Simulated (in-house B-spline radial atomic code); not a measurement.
# No⁶⁺: excited configurations in jj coupling

How much energy does it take to promote electrons of No⁶⁺ to other shells? Each configuration is solved by itself and compared with the reference.

The numbers are computed with in-house B-spline radial atomic code version 1 (Dirac-Hartree-Fock, average of configuration, Fermi nucleus, basis-set limit), except any that are marked as measured or tabulated.

## 1. The atom as given

| Item | Value |
| --- | --- |
| element | nobelium (Z = 102) |
| charge | +6 |
| electrons | 96 |
| configuration | 1s2 2s2 2p6 3s2 3p6 3d10 4s2 4p6 4d10 4f14 5s2 5p6 5d10 5f-6 5f+4 6s2 6p6 |
| Hamiltonian | Dirac-Coulomb |
| nucleus | Fermi, rms radius 5.899 fm |

In configurations, a minus sign after the shell means j = l − 1/2 and a plus sign j = l + 1/2; the count of electrons follows.

Settings of the run:

```ini
Z = 102
electrons = 96.0
configuration = 1s2 2s2 2p6 3s2 3p6 3d10 4s2 4p6 4d10 4f14 5s2 5p6 5d10 5f-6 5f+4 6s2 6p6
hamiltonian = dirac
method = hf
spin_polarised = False
nucleus = fermi
rms_radius = 5.8989240695087215
mass_number = 259
atomic_mass = 259.100998364
speed_of_light = 137.035999084
```

From the earlier run of the reference: total energy -36732.827518 hartree. Levels, eight at most:

```
orbital  occupation  energy (eV)  <r> (bohr)
  5p3/2           4      -402.70      0.6416
  5d3/2           4      -272.95      0.6979
  5d5/2           6      -250.91      0.7225
  6s1/2           2      -159.16       1.163
  6p1/2           2      -127.84       1.247
  5f5/2           6      -104.25      0.9069
  6p3/2           4      -103.78       1.444
  5f7/2           4      -100.02      0.9293
```

## 2. 1s2 2s2 2p6 3s2 3p6 3d10 4s2 4p6 4d10 4f-5 4f+8 5s2 5p6 5d10 5f-2 5f+8 6s2 6p6 8f-1

Settings of the run:

```ini
Z = 102
electrons = 96.0
configuration = 1s2 2s2 2p6 3s2 3p6 3d10 4s2 4p6 4d10 4f-5 4f+8 5s2 5p6 5d10 5f-2 5f+8 6s2 6p6 8f-1
hamiltonian = dirac
method = hf
spin_polarised = False
nucleus = fermi
rms_radius = 5.8989240695087215
mass_number = 259
atomic_mass = 259.100998364
speed_of_light = 137.035999084
```

Results of the run (chosen fields of its result record, rounded):

```text
{
  "status": "converged",
  "scf [iteration, energy, orbital gradient]": [
    [1, -36663.394103, 2.65],
    [2, -36693.8310384, 0.794],
    [3, -36704.7234655, 0.244],
    [4, -36705.5096726, 0.0888],
    [5, -36705.5880989, 0.0262],
    [6, -36705.5974249, 0.00775],
    [7, -36705.5987776, 0.000463],
    [8, -36705.5987849, 0.000173],
    [9, -36705.5987854, 7.4e-06],
    [10, -36705.5987854, 1.17e-06],
    [11, -36705.5987854, 4.38e-08]
  ],
  "energy [hartree]": {"total": -36705.5987854, "kinetic": 47917.9990629, "nuclear": -97116.4694462, "coulomb": 13048.9319796, "exact_exchange": -556.060381736},
  "breit [hartree]": {"gaunt": 61.66025, "retardation": -6.407612, "frequency_dependence": -1.659548},
  "qed [hartree]": {"self_energy": 54.02482, "uehling": -16.02969, "wichmann_kroll": 0.9476116},
  "recoil [hartree]": 0.04154836,
  "total_with_corrections [hartree]": -36613.0214084,
  "orbitals [hartree, bohr; first row names the columns]": [
    ["name", "occ", "eps", "<r>"],
    ["1s1/2", 2.0, -5531.8961, 0.01162],
    ["2s1/2", 2.0, -1088.1783, 0.04783],
    ["2p1/2", 2.0, -1052.6814, 0.038108],
    ["2p3/2", 4.0, -814.14874, 0.049766],
    ["3s1/2", 2.0, -290.88065, 0.12523],
    ["3p1/2", 2.0, -274.52571, 0.11691],
    ["3p3/2", 4.0, -217.6708, 0.13765],
    ["3d3/2", 4.0, -192.49344, 0.11809],
    ["3d5/2", 6.0, -181.95529, 0.12407],
    ["4s1/2", 2.0, -83.772812, 0.26923],
    ["4p1/2", 2.0, -76.061105, 0.26601],
    ["4p3/2", 4.0, -60.265435, 0.3038],
    ["4d3/2", 4.0, -48.160866, 0.29698],
    ["4d5/2", 6.0, -45.511031, 0.30773],
    ["4f5/2", 5.0, -29.73533, 0.28909],
    ["4f7/2", 8.0, -29.071966, 0.2938],
    ["5s1/2", 2.0, -23.304132, 0.54452],
    ["5p1/2", 2.0, -19.93289, 0.55862],
    ["5p3/2", 4.0, -15.799414, 0.63514],
    ["5d3/2", 4.0, -10.652403, 0.68518],
    ["5d5/2", 6.0, -10.256918, 0.71142],
    ["5f5/2", 2.0, -4.4926205, 0.87095],
    ["5f7/2", 8.0, -4.4605498, 0.88485],
    ["6s1/2", 2.0, -6.4451032, 1.1381],
    ["6p1/2", 2.0, -5.1979582, 1.2194],
    ["6p3/2", 4.0, -4.3258628, 1.3943],
    ["8f5/2", 1.0, -0.64575713, 7.3327]
  ],
  "sum_r [bohr^k]": {"-1": 952.475, "1": 49.96325, "2": 96.57236},
  "energy_minus_base [hartree]": 27.2287323,
  "energy_minus_base_with_corrections [hartree]": 27.2210487
}
```

Wall time 1.9 s (1 thread, shared host).

energy_minus_base is the energy less that of the reference run.

## 3. Configuration 1s2 2s2 2p6 3s2 3p6 3d10 4s2 4p6 4d10 4f14 5s2 5p6 5d-3 5d+6 5f-5 5f+5 6s2 6p6 9f+1

Settings of the run:

```ini
Z = 102
electrons = 96.0
configuration = 1s2 2s2 2p6 3s2 3p6 3d10 4s2 4p6 4d10 4f14 5s2 5p6 5d-3 5d+6 5f-5 5f+5 6s2 6p6 9f+1
hamiltonian = dirac
method = hf
spin_polarised = False
nucleus = fermi
rms_radius = 5.8989240695087215
mass_number = 259
atomic_mass = 259.100998364
speed_of_light = 137.035999084
```

Results of the run:

```text
{
  "status": "converged",
  "scf [iteration, energy, orbital gradient]": [
    [1, -36683.9391893, 2.65],
    [2, -36713.232908, 0.741],
    [3, -36722.568893, 0.232],
    [4, -36723.2848166, 0.0849],
    [5, -36723.3603372, 0.0242],
    [6, -36723.369097, 0.00693],
    [7, -36723.370197, 0.000436],
    [8, -36723.3702052, 0.000181],
    [9, -36723.3702058, 6.54e-06],
    [10, -36723.3702058, 8.63e-07]
  ],
  "energy [hartree]": {"total": -36723.3702058, "kinetic": 47932.1433733, "nuclear": -97200.5901948, "coulomb": 13102.3804945, "exact_exchange": -557.303878833},
  "breit [hartree]": {"gaunt": 61.65913, "retardation": -6.403414, "frequency_dependence": -1.658276},
  "qed [hartree]": {"self_energy": 54.0142, "uehling": -16.02806, "wichmann_kroll": 0.9475148},
  "recoil [hartree]": 0.04154534,
  "total_with_corrections [hartree]": -36630.7975661,
  "orbitals [hartree, bohr; first row names the columns]": [
    ["name", "occ", "eps", "<r>"],
    ["1s1/2", 2.0, -5531.0465, 0.01162],
    ["2s1/2", 2.0, -1087.2341, 0.047828],
    ["2p1/2", 2.0, -1051.7554, 0.038105],
    ["2p3/2", 4.0, -813.20042, 0.049761],
    ["3s1/2", 2.0, -289.82358, 0.12524],
    ["3p1/2", 2.0, -273.52206, 0.11693],
    ["3p3/2", 4.0, -216.59999, 0.13767],
    ["3d3/2", 4.0, -191.5423, 0.11817],
    ["3d5/2", 6.0, -180.85576, 0.12408],
    ["4s1/2", 2.0, -83.003245, 0.26983],
    ["4p1/2", 2.0, -75.342715, 0.26668],
    ["4p3/2", 4.0, -59.585082, 0.30479],
    ["4d3/2", 4.0, -47.584712, 0.29855],
    ["4d5/2", 6.0, -44.826746, 0.30912],
    ["4f5/2", 6.0, -29.05652, 0.29124],
    ["4f7/2", 8.0, -28.275405, 0.29655],
    ["5s1/2", 2.0, -23.061731, 0.54751],
    ["5p1/2", 2.0, -19.71455, 0.5625],
    ["5p3/2", 4.0, -15.610267, 0.63911],
    ["5d3/2", 3.0, -10.74684, 0.69227],
    ["5d5/2", 6.0, -10.04515, 0.71712],
    ["5f5/2", 5.0, -4.4692824, 0.88602],
    ["5f7/2", 5.0, -4.4038818, 0.89914],
    ["6s1/2", 2.0, -6.4617089, 1.1431],
    ["6p1/2", 2.0, -5.2547128, 1.222],
    ["6p3/2", 4.0, -4.3429578, 1.4013],
    ["9f7/2", 1.0, -0.47522089, 10.244]
  ],
  "sum_r [bohr^k]": {"-1": 953.2997, "1": 52.76864, "2": 154.0533},
  "energy_minus_base [hartree]": 9.4573119,
  "energy_minus_base_with_corrections [hartree]": 9.44489096
}
```

It took 2 s on 1 thread, shared host.

## 4. 1s2 2s2 2p6 3s2 3p6 3d10 4s2 4p6 4d10 4f-5 4f+8 5s2 5p6 5d10 5f-2 5f+8 6s2 6p6 8g+1

Settings of the run:

```ini
Z = 102
electrons = 96.0
configuration = 1s2 2s2 2p6 3s2 3p6 3d10 4s2 4p6 4d10 4f-5 4f+8 5s2 5p6 5d10 5f-2 5f+8 6s2 6p6 8g+1
hamiltonian = dirac
method = hf
spin_polarised = False
nucleus = fermi
rms_radius = 5.8989240695087215
mass_number = 259
atomic_mass = 259.100998364
speed_of_light = 137.035999084
```

Results of the run:

```text
{
  "status": "converged",
  "scf [iteration, energy, orbital gradient]": [
    [1, -36662.8049435, 2.65],
    [2, -36693.3923124, 0.8],
    [3, -36704.4508666, 0.247],
    [4, -36705.2606418, 0.0887],
    [5, -36705.340382, 0.0261],
    [6, -36705.3503562, 0.00806],
    [7, -36705.3518597, 0.000478],
    [8, -36705.3518664, 0.000179],
    [9, -36705.351867, 6.31e-06],
    [10, -36705.351867, 1.2e-06],
    [11, -36705.351867, 5.93e-08]
  ],
  "energy [hartree]": {"total": -36705.351867, "kinetic": 47917.7693159, "nuclear": -97111.0125422, "coulomb": 13043.9488023, "exact_exchange": -556.057442905},
  "breit [hartree]": {"gaunt": 61.66026, "retardation": -6.407617, "frequency_dependence": -1.659555},
  "qed [hartree]": {"self_energy": 54.02487, "uehling": -16.0297, "wichmann_kroll": 0.9476123},
  "recoil [hartree]": 0.04154769,
  "total_with_corrections [hartree]": -36612.7744436,
  "orbitals [hartree, bohr; first row names the columns]": [
    ["name", "occ", "eps", "<r>"],
    ["1s1/2", 2.0, -5531.9498, 0.01162],
    ["2s1/2", 2.0, -1088.2323, 0.04783],
    ["2p1/2", 2.0, -1052.7353, 0.038108],
    ["2p3/2", 4.0, -814.20279, 0.049766],
    ["3s1/2", 2.0, -290.93483, 0.12523],
    ["3p1/2", 2.0, -274.57978, 0.11691],
    ["3p3/2", 4.0, -217.72496, 0.13765],
    ["3d3/2", 4.0, -192.54737, 0.11809],
    ["3d5/2", 6.0, -182.00955, 0.12407],
    ["4s1/2", 2.0, -83.826151, 0.26923],
    ["4p1/2", 2.0, -76.114406, 0.26601],
    ["4p3/2", 4.0, -60.318573, 0.3038],
    ["4d3/2", 4.0, -48.213939, 0.29698],
    ["4d5/2", 6.0, -45.564167, 0.30772],
    ["4f5/2", 5.0, -29.788244, 0.28909],
    ["4f7/2", 8.0, -29.125287, 0.29379],
    ["5s1/2", 2.0, -23.355883, 0.54451],
    ["5p1/2", 2.0, -19.98419, 0.5586],
    ["5p3/2", 4.0, -15.850767, 0.63511],
    ["5d3/2", 4.0, -10.702727, 0.68515],
    ["5d5/2", 6.0, -10.308064, 0.71137],
    ["5f5/2", 2.0, -4.5418129, 0.87172],
    ["5f7/2", 8.0, -4.5114838, 0.88475],
    ["6s1/2", 2.0, -6.494626, 1.1379],
    ["6p1/2", 2.0, -5.2467986, 1.2191],
    ["6p3/2", 4.0, -4.3749165, 1.394],
    ["8g9/2", 1.0, -0.39852251, 11.558]
  ],
  "sum_r [bohr^k]": {"-1": 952.4215, "1": 54.18701, "2": 189.182},
  "energy_minus_base [hartree]": 27.4756508,
  "energy_minus_base_with_corrections [hartree]": 27.4680135
}
```

Wall time 2 s (1 thread, shared host).

(Continued in part 2 of 2.)
